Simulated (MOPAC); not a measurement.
# A workflow on C2H5BrOSi (SMILES O=C([SiH3])CBr), part 2 of 3

MOPAC 23.2.5. The steps go on from the part before.

## Step 4: The charge distribution at PM7 (COSMO dmso) (run 3)

run.mop reads:

```
EPS=46.8 DENSITY 1SCF PL MULLIK PM7 AUX(PRECISION=6) T=10M THREADS=1
C2H5BrOSi

O      0.000000 +1     0.000000 +1     0.000000 +1
C      1.214487 +1     0.000000 +1     0.000000 +1
Si     2.169949 +1     1.617030 +1     0.000000 +1
C      1.886841 +1    -1.354580 +1     0.033881 +1
Br     3.701635 +1    -1.333379 +1    -0.669335 +1
H      2.752032 +1     1.806613 +1    -1.318079 +1
H      1.248892 +1     2.699807 +1     0.302847 +1
H      3.199510 +1     1.546743 +1     1.023893 +1
H      1.930113 +1    -1.746049 +1     1.074918 +1
H      1.318795 +1    -2.108615 +1    -0.550051 +1
```

The run is started by

```console
$ mopac run.mop
```

run.out:

```text
MOPAC v23.2.5
PM7 CALCULATION RESULTS

 *  PM7        - The PM7 Hamiltonian to be used
 *  EPS=46.8   - USE COSMO IMPLICIT SOLVATION MODEL
 *  1SCF       - DO 1 SCF AND THEN STOP
 *  THREADS=1  - MULTI-THREADING NOT USED
 *  AUX        - OUTPUT AUXILIARY INFORMATION
 *  DENSITY    - FINAL DENSITY MATRIX TO BE PRINTED
 *  MULLIK     - THE MULLIKEN ANALYSIS TO BE PERFORMED
 *  PL         - MONITOR CONVERGENCE IN DENSITY MATRIX
EPS=46.8 DENSITY 1SCF PL MULLIK PM7 AUX(PRECISION=6) T=10M THREADS=1
 C2H5BrOSi

   ATOM   CHEMICAL          X               Y               Z
  NUMBER   SYMBOL      (ANGSTROMS)     (ANGSTROMS)     (ANGSTROMS)

     1       O          0.00000000  *   0.00000000  *   0.00000000  *
     2       C          1.21448700  *   0.00000000  *   0.00000000  *
     3      Si          2.16994900  *   1.61703000  *   0.00000000  *
     4       C          1.88684100  *  -1.35458000  *   0.03388100  *
     5      Br          3.70163500  *  -1.33337900  *  -0.66933500  *
     6       H          2.75203200  *   1.80661300  *  -1.31807900  *
     7       H          1.24889200  *   2.69980700  *   0.30284700  *
     8       H          3.19951000  *   1.54674300  *   1.02389300  *
     9       H          1.93011300  *  -1.74604900  *   1.07491800  *
    10       H          1.31879500  *  -2.10861500  *  -0.55005100  *

          CARTESIAN COORDINATES

    NO.       ATOM           X           Y           Z

     1         O          0.0000      0.0000      0.0000
     2         C          1.2145      0.0000      0.0000
     3        Si          2.1699      1.6170      0.0000
     4         C          1.8868     -1.3546      0.0339
     5        Br          3.7016     -1.3334     -0.6693
     6         H          2.7520      1.8066     -1.3181
     7         H          1.2489      2.6998      0.3028
     8         H          3.1995      1.5467      1.0239
     9         H          1.9301     -1.7460      1.0749
    10         H          1.3188     -2.1086     -0.5501

           Empirical Formula: C2 H5 O Si Br  =    10 atoms

      MOLECULAR POINT GROUP   :   C1

      RHF CALCULATION, NO. OF DOUBLY OCCUPIED LEVELS = 15

 ITERATION   1 PLS= 0.100E+01 0.000E+00 ENERGY     3753.806600 DELTAE 3653.8065999
 ITERATION   2 PLS= 0.120E+01 0.000E+00 ENERGY       28.869845 DELTAE-3724.9367545
 ITERATION   3 PLS= 0.883E-01 0.000E+00 ENERGY       -4.783731 DELTAE  -33.6535759
 ITERATION   4 PLS= 0.724E-01 0.000E+00 ENERGY      -81.871083 DELTAE  -77.0873529
 ITERATION   5 PLS= 0.323E-01 0.000E+00 ENERGY      -32.910153 DELTAE   48.9609301
 ITERATION   6 PLS= 0.152E-01 0.000E+00 ENERGY      -33.696215 DELTAE   -0.7860617
 ITERATION   7 PLS= 0.350E-01 0.000E+00 ENERGY      -37.415781 DELTAE   -3.7195662
 ITERATION   8 PLS= 0.169E-01 0.000E+00 ENERGY      -34.628934 DELTAE    2.7868477
 ITERATION   9 PLS= 0.860E-02 0.000E+00 ENERGY      -34.687617 DELTAE   -0.0586832
 ITERATION  10 PLS= 0.416E-02 0.000E+00 ENERGY      -34.714962 DELTAE   -0.0273450
 ITERATION  11 PLS= 0.640E-03 0.000E+00 ENERGY      -34.700984 DELTAE    0.0139781
 ITERATION  12 PLS= 0.154E-03 0.000E+00 ENERGY      -34.701053 DELTAE   -0.0000693
 ITERATION   1 PLS= 0.625E-04 0.000E+00 ENERGY      -39.207909 DELTAE -139.2079092
 ITERATION   2 PLS= 0.374E-01 0.000E+00 ENERGY      -39.976554 DELTAE   -0.7686453
 ITERATION   3 PLS= 0.138E-01 0.000E+00 ENERGY      -40.132010 DELTAE   -0.1554559
 ITERATION   4 PLS= 0.752E-02 0.000E+00 ENERGY      -40.288119 DELTAE   -0.1561087
 ITERATION   5 PLS= 0.856E-03 0.000E+00 ENERGY      -40.205333 DELTAE    0.0827857
 ITERATION   6 PLS= 0.480E-03 0.000E+00 ENERGY      -40.205774 DELTAE   -0.0004407
 ITERATION   7 PLS= 0.291E-03 0.000E+00 ENERGY      -40.206514 DELTAE   -0.0007403
 ITERATION   8 PLS= 0.589E-04 0.000E+00 ENERGY      -40.206059 DELTAE    0.0004553

 -------------------------------------------------------------------------------
 EPS=46.8 DENSITY 1SCF PL MULLIK PM7 AUX(PRECISION=6) T=10M THREADS=1
 C2H5BrOSi

     1SCF WAS SPECIFIED, SO BFGS WAS NOT USED
     SCF FIELD WAS ACHIEVED

                              PM7 CALCULATION

          FINAL HEAT OF FORMATION =        -40.20606 KCAL/MOL =    -168.22215 KJ/MOL
          VAN DER WAALS AREA      =        141.03 SQUARE ANGSTROMS

          DIELECTRIC ENERGY       =         -0.29323 EV
          COSMO AREA              =        141.03 SQUARE ANGSTROMS
          COSMO VOLUME            =        137.55 CUBIC ANGSTROMS

          IONIZATION POTENTIAL    =         10.240004 EV
          HOMO LUMO ENERGIES (EV) =        -10.240 -0.181
          NO. OF FILLED LEVELS    =         15
          MOLECULAR WEIGHT        =        153.0504         POINT GROUP:  C1

          MOLECULAR DIMENSIONS (Angstroms)

            Atom       Atom       Distance
            H    10    H     7     4.88398
           Br     5    O     1     3.70538
            H     6    H     9     2.85734

          SCF CALCULATIONS        =          2

          WALL-CLOCK TIME         =      0.047 SECONDS
          COMPUTATION TIME        =      0.023 SECONDS

   ATOM   CHEMICAL          X               Y               Z
  NUMBER   SYMBOL      (ANGSTROMS)     (ANGSTROMS)     (ANGSTROMS)

     1       O          0.00000000  *   0.00000000  *   0.00000000  *
     2       C          1.21448700  *   0.00000000  *   0.00000000  *
     3      Si          2.16994900  *   1.61703000  *   0.00000000  *
     4       C          1.88684100  *  -1.35458000  *   0.03388100  *
     5      Br          3.70163500  *  -1.33337900  *  -0.66933500  *
     6       H          2.75203200  *   1.80661300  *  -1.31807900  *
     7       H          1.24889200  *   2.69980700  *   0.30284700  *
     8       H          3.19951000  *   1.54674300  *   1.02389300  *
     9       H          1.93011300  *  -1.74604900  *   1.07491800  *
    10       H          1.31879500  *  -2.10861500  *  -0.55005100  *

                             CARTESIAN COORDINATES

   1    O        0.000000000     0.000000000     0.000000000
   2    C        1.214487000     0.000000000     0.000000000
   3   Si        2.169949000     1.617030000     0.000000000
   4    C        1.886841000    -1.354580000     0.033881000
   5   Br        3.701635000    -1.333379000    -0.669335000
   6    H        2.752032000     1.806613000    -1.318079000
   7    H        1.248892000     2.699807000     0.302847000
   8    H        3.199510000     1.546743000     1.023893000
   9    H        1.930113000    -1.746049000     1.074918000
  10    H        1.318795000    -2.108615000    -0.550051000

           Empirical Formula: C2 H5 O Si Br  =    10 atoms

      MOLECULAR POINT GROUP   :   C1

                  EIGENVALUES
 -31.72302 -27.33755 -24.16426 -21.23020 -17.71171 -16.04099 -15.82819 -14.98902
 -13.74169 -12.96743 -12.89090 -12.76501 -10.90109 -10.57691 -10.24000  -0.18095
   0.33856   0.73742   2.17137   2.39124   3.17687   4.46663   4.84477   5.55371
   7.56942  20.27614  20.45819  21.11652  21.17361  21.25307 256.49492 256.52476
 256.53537 257.20040 257.21404

              NET ATOMIC CHARGES AND DIPOLE CONTRIBUTIONS

  ATOM NO.   TYPE          CHARGE      No. of ELECS.   s-Pop       p-Pop       d-Pop
    1          O          -0.509702        6.5097     1.87381     4.63589
    2          C           0.349599        3.6504     1.19511     2.45529
    3         Si           0.039026        3.9610     0.91485     2.91761     0.12851
    4          C          -0.373022        4.3730     1.11588     3.25714
    5         Br          -0.091002        7.0910     1.95587     5.13102     0.00411
    6          H           0.051473        0.9485     0.94853
    7          H           0.051412        0.9486     0.94859
    8          H           0.051171        0.9488     0.94883
    9          H           0.219260        0.7807     0.78074
   10          H           0.211784        0.7882     0.78822
 DIPOLE           X         Y         Z       TOTAL
 POINT-CHG.     2.597     0.823     0.805     2.841
 HYBRID        -0.792    -0.907     0.013     1.204
 SUM            1.805    -0.084     0.818     1.984

                     DENSITY MATRIX IS

               S  O  1   PX  O  1   PY  O  1   PZ  O  1    S  C  2   PX  C  2
 ------------------------------------------------------------------------------
  S  O    1   1.873809
 PX  O    1  -0.285726   1.299020
 PY  O    1  -0.002997   0.003898   1.917922
 PZ  O    1  -0.000297  -0.002014   0.001208   1.418952
  S  C    2   0.138641   0.493276  -0.047018  -0.001519   1.195110
 PX  C    2  -0.356323  -0.744818  -0.025674  -0.000948   0.157115   0.861246
 PY  C    2  -0.006387  -0.022954   0.273970   0.004530   0.118072   0.066360
 PZ  C    2  -0.000221   0.000914  -0.000089   0.882864  -0.002099  -0.001678
  S Si    3   0.025170  -0.021102  -0.037798   0.001450   0.290307   0.168412
 PX Si    3  -0.013510   0.045566   0.062165  -0.000663  -0.261500  -0.115887
 PY Si    3  -0.032000   0.085425   0.141431  -0.005756  -0.442838  -0.311553
 PZ Si    3  -0.001209   0.000015  -0.005374  -0.002006   0.000251   0.000294
 X2 Si    3   0.026653   0.021700   0.052598  -0.001936  -0.091188  -0.078024
 XZ Si    3   0.000829   0.003440   0.003194  -0.077423   0.000094   0.000382
 Z2 Si    3  -0.030916  -0.019769  -0.032933   0.006983  -0.095717  -0.019567
 YZ Si    3  -0.000457  -0.001267  -0.001473  -0.077479  -0.001324  -0.001045
 XY Si    3   0.054469   0.066531   0.047785   0.002912   0.142125  -0.001722
  S  C    4   0.014401  -0.045699   0.130745  -0.008296   0.238261   0.177159
 PX  C    4   0.007058   0.017545  -0.038234  -0.024073  -0.188208  -0.021744
 PY  C    4   0.036709  -0.041004   0.157746  -0.004440   0.413272   0.300596
 PZ  C    4   0.000087   0.016310  -0.023766  -0.089898  -0.025812  -0.019466
  S Br    5   0.003225   0.016590  -0.003135   0.006368  -0.005002  -0.005380
 PX Br    5  -0.016436  -0.080627   0.040500  -0.050774   0.044121   0.004376
 PY Br    5   0.003517   0.026113  -0.002685   0.014191  -0.069404  -0.025093
 PZ Br    5   0.005882   0.028983  -0.012766   0.023444  -0.009543  -0.000903
 X2 Br    5   0.000802   0.001218   0.000844  -0.000824   0.008668   0.004158
 XZ Br    5  -0.000081   0.000381  -0.000087  -0.000489  -0.006591  -0.005791
 Z2 Br    5  -0.000047   0.000471   0.000268   0.000656  -0.009082  -0.005417
 YZ Br    5  -0.000152  -0.001012   0.000304   0.001216   0.005836   0.004646
 XY Br    5   0.000173   0.001515  -0.000294   0.002273  -0.018259  -0.012670
  S  H    6   0.002430   0.003762  -0.018824   0.066373  -0.015762   0.003519
  S  H    7  -0.008065  -0.036473  -0.041949  -0.013272  -0.011820  -0.004668
  S  H    8   0.006287   0.016315  -0.006710  -0.053582  -0.019066   0.005082
  S  H    9   0.002543   0.005767   0.002476  -0.098721   0.002546  -0.002144
  S  H   10  -0.007491  -0.030258   0.001328   0.059813   0.015651  -0.018519

              PY  C  2   PZ  C  2    S Si  3   PX Si  3   PY Si  3   PZ Si  3
 ------------------------------------------------------------------------------
 PY  C    2   0.978280
 PZ  C    2  -0.003028   0.615764
  S Si    3   0.280257  -0.001140   0.914848
 PX Si    3  -0.305618   0.003468   0.044397   0.991841
 PY Si    3  -0.445911   0.001638   0.071729  -0.125679   0.861619
 PZ Si    3   0.001900   0.111166   0.000649  -0.001652  -0.000486   1.064154
 X2 Si    3   0.022428   0.001012   0.005299   0.081782   0.026955   0.020870
 XZ Si    3  -0.000134  -0.035624   0.000341   0.066479  -0.037302   0.145039
 Z2 Si    3  -0.024456  -0.001940   0.014998   0.120072   0.011702  -0.073908
 YZ Si    3  -0.000117  -0.055410   0.000106  -0.039030   0.022317   0.020095
 XY Si    3   0.065017  -0.001140  -0.019303   0.026201  -0.138417  -0.037517
  S  C    4  -0.397134   0.004884  -0.002399   0.033387   0.048777  -0.002397
 PX  C    4   0.272501   0.000718   0.017449  -0.018359  -0.053059  -0.002994
 PY  C    4  -0.542585   0.011879  -0.019698   0.079510   0.114704  -0.000624
 PZ  C    4   0.032900   0.196358  -0.000051  -0.003225  -0.000393   0.000496
  S Br    5  -0.013690   0.002066   0.009636   0.010846  -0.011795  -0.002623
 PX Br    5  -0.019648   0.032447  -0.004584  -0.018754  -0.008352  -0.001927
 PY Br    5   0.017548  -0.020803   0.038977   0.009455  -0.076846  -0.009581
 PZ Br    5  -0.003087  -0.020764   0.002198   0.008088   0.002405  -0.008093
 X2 Br    5  -0.011181  -0.002753  -0.006351  -0.005665   0.000497   0.001591
 XZ Br    5   0.003550  -0.004217  -0.002268   0.000010   0.002578  -0.001781
 Z2 Br    5   0.002445   0.004567  -0.005911  -0.001448   0.003298   0.003012
 YZ Br    5  -0.001790   0.001055   0.003841   0.002784  -0.002627   0.005630
 XY Br    5   0.004019   0.001530  -0.008879  -0.001257   0.006032   0.002713
  S  H    6   0.015417  -0.034113   0.513656   0.335550   0.100514  -0.760151
  S  H    7   0.017285   0.007640   0.511632  -0.545235   0.615048   0.174020
  S  H    8   0.015748   0.028086   0.512307   0.594977  -0.050794   0.588511
  S  H    9  -0.007939   0.098502   0.014936  -0.011145  -0.018404  -0.004666
  S  H   10  -0.007554  -0.061413   0.022560  -0.025125  -0.042346   0.004782

              X2 Si  3   XZ Si  3   Z2 Si  3   YZ Si  3   XY Si  3    S  C  4
 ------------------------------------------------------------------------------
 X2 Si    3   0.022004
 XZ Si    3   0.008015   0.029987
 Z2 Si    3   0.014515  -0.003004   0.027420
 YZ Si    3  -0.002698   0.003646  -0.006663   0.008969
 XY Si    3  -0.002085   0.002462  -0.002668  -0.006532   0.040132
  S  C    4  -0.066761  -0.001458  -0.036411  -0.001148   0.002350   1.115884
 PX  C    4  -0.007218   0.000971  -0.004118   0.000240  -0.022323  -0.061156
 PY  C    4  -0.065132  -0.003392  -0.036343   0.002072   0.004216  -0.022750
 PZ  C    4   0.001990  -0.008737   0.004655  -0.037642   0.001091   0.024806
  S Br    5  -0.025209  -0.010350  -0.025755   0.017722  -0.042253   0.069367
 PX Br    5   0.030395   0.001144   0.008998  -0.015586   0.008488  -0.375486
 PY Br    5  -0.018155  -0.017918  -0.032591   0.029528  -0.070972   0.012001
 PZ Br    5  -0.007890   0.012336  -0.016799  -0.020041  -0.016429   0.143752
 X2 Br    5  -0.002846  -0.000016  -0.002247   0.000715   0.000232   0.034779
 XZ Br    5   0.001988  -0.000136   0.001204   0.000766  -0.000185  -0.027022
 Z2 Br    5   0.001169   0.000015   0.000280  -0.000567  -0.000849  -0.013588
 YZ Br    5  -0.000417   0.000913  -0.000516   0.000015   0.000183  -0.000802
 XY Br    5   0.002121   0.000153   0.001023  -0.000100  -0.001086   0.002387
  S  H    6   0.022564  -0.089302   0.107213  -0.029350   0.007594  -0.012479
  S  H    7  -0.021955  -0.031849  -0.054774   0.038072  -0.121919   0.011378
  S  H    8   0.067537   0.123110   0.040290  -0.009471  -0.013093  -0.018243
  S  H    9  -0.014868  -0.004275  -0.006253  -0.021628   0.001534   0.517040
  S  H   10  -0.001297   0.003333  -0.003188   0.010998   0.008170   0.519961

              PX  C  4   PY  C  4   PZ  C  4    S Br  5   PX Br  5   PY Br  5
 ------------------------------------------------------------------------------
 PX  C    4   0.939348
 PY  C    4   0.030016   1.126028
 PZ  C    4   0.107168   0.012612   1.191762
  S Br    5   0.188883   0.009106  -0.072925   1.955874
 PX Br    5  -0.753133  -0.048844   0.301074   0.175973   1.259564
 PY Br    5  -0.022923   0.059925   0.004034  -0.002140  -0.001788   1.985523
 PZ Br    5   0.307507   0.013889  -0.085349  -0.068712   0.287532   0.000930
 X2 Br    5   0.004489  -0.000581  -0.011712  -0.000192  -0.023867  -0.000930
 XZ Br    5  -0.014035  -0.000589  -0.017780  -0.000171   0.014776   0.000075
 Z2 Br    5   0.002881  -0.000159   0.018370   0.000062   0.011472  -0.000528
 YZ Br    5  -0.000299   0.008750  -0.001554   0.000132   0.000014   0.004567
 XY Br    5  -0.001376  -0.025551  -0.000649  -0.000254   0.000448  -0.011031
  S  H    6  -0.006760  -0.017481   0.013010  -0.005388   0.005891  -0.022957
  S  H    7  -0.006189   0.019883  -0.005512   0.002808  -0.003588   0.023603
  S  H    8  -0.004618  -0.025029  -0.005554  -0.005747   0.003446  -0.020297
  S  H    9   0.066880  -0.266554   0.763513   0.010700  -0.006097   0.012205
  S  H   10  -0.401037  -0.542301  -0.461085   0.009721   0.023958   0.018754

              PZ Br  5   X2 Br  5   XZ Br  5   Z2 Br  5   YZ Br  5   XY Br  5
 ------------------------------------------------------------------------------
 PZ Br    5   1.885934
 X2 Br    5   0.005298   0.001397
 XZ Br    5  -0.014259  -0.000771   0.001174
 Z2 Br    5   0.002465  -0.000593   0.000060   0.000555
 YZ Br    5   0.000367  -0.000042   0.000006  -0.000047   0.000145
 XY Br    5   0.000003   0.000122   0.000033   0.000096  -0.000278   0.000835
  S  H    6  -0.008454  -0.007516   0.000948  -0.004722  -0.001768  -0.005028
  S  H    7   0.003808   0.000065  -0.000016  -0.000107   0.000167  -0.000423
  S  H    8   0.002150  -0.006768  -0.001222  -0.002017   0.006252  -0.002636
  S  H    9  -0.031555   0.008490  -0.023425   0.005327  -0.003354   0.006224
  S  H   10   0.016390   0.018263  -0.000880  -0.013704  -0.003398   0.012834

               S  H  6    S  H  7    S  H  8    S  H  9    S  H 10
 ------------------------------------------------------------------
  S  H    6   0.948527
  S  H    7   0.044667   0.948588
  S  H    8   0.045801   0.043538   0.948829
  S  H    9   0.010098  -0.002032  -0.004155   0.780740
  S  H   10   0.000364   0.000904   0.013037   0.054537   0.788216

          ATOMIC ORBITAL ELECTRON POPULATIONS

     Atom    s        px        py        pz      x^2-y^2     xz        z^2       yz        xy
    1  O   1.87381   1.29902   1.91792   1.41895
    2  C   1.19511   0.86125   0.97828   0.61576
    3 Si   0.91485   0.99184   0.86162   1.06415   0.02200   0.02999   0.02742   0.00897   0.04013
    4  C   1.11588   0.93935   1.12603   1.19176
    5 Br   1.95587   1.25956   1.98552   1.88593   0.00140   0.00117   0.00056   0.00015   0.00084
    6  H   0.94853
    7  H   0.94859
    8  H   0.94883
    9  H   0.78074
   10  H   0.78822

           MULLIKEN POPULATION ANALYSIS

        MULLIKEN POPULATIONS AND CHARGES

      NO.  ATOM   POPULATION      CHARGE
        1    O     6.534171     -0.534171
        2    C     3.849064      0.150936
        3   Si     3.566450      0.433550
        4    C     4.646794     -0.646794
        5   Br     6.929997      0.070003
        6    H     0.997729      0.002271
        7    H     1.002167     -0.002167
        8    H     0.997685      0.002315
        9    H     0.734873      0.265127
       10    H     0.741068      0.258932

 *                    *
 * JOB ENDED NORMALLY *
 *                    *

 TOTAL JOB TIME:             0.06 SECONDS

 == MOPAC DONE ==
```

Wall time 0.08 s (1 thread of Arm Neoverse N1, shared host).

Atomic charges (e):

```csv
atom,program's own,Mulliken
O1,-0.510,-0.534
C2,+0.350,+0.151
Si3,+0.039,+0.434
C4,-0.373,-0.647
Br5,-0.091,+0.070
H6,+0.051,+0.002
H7,+0.051,-0.002
H8,+0.051,+0.002
H9,+0.219,+0.265
H10,+0.212,+0.259
```

(Part 2 of 3 ends here.)
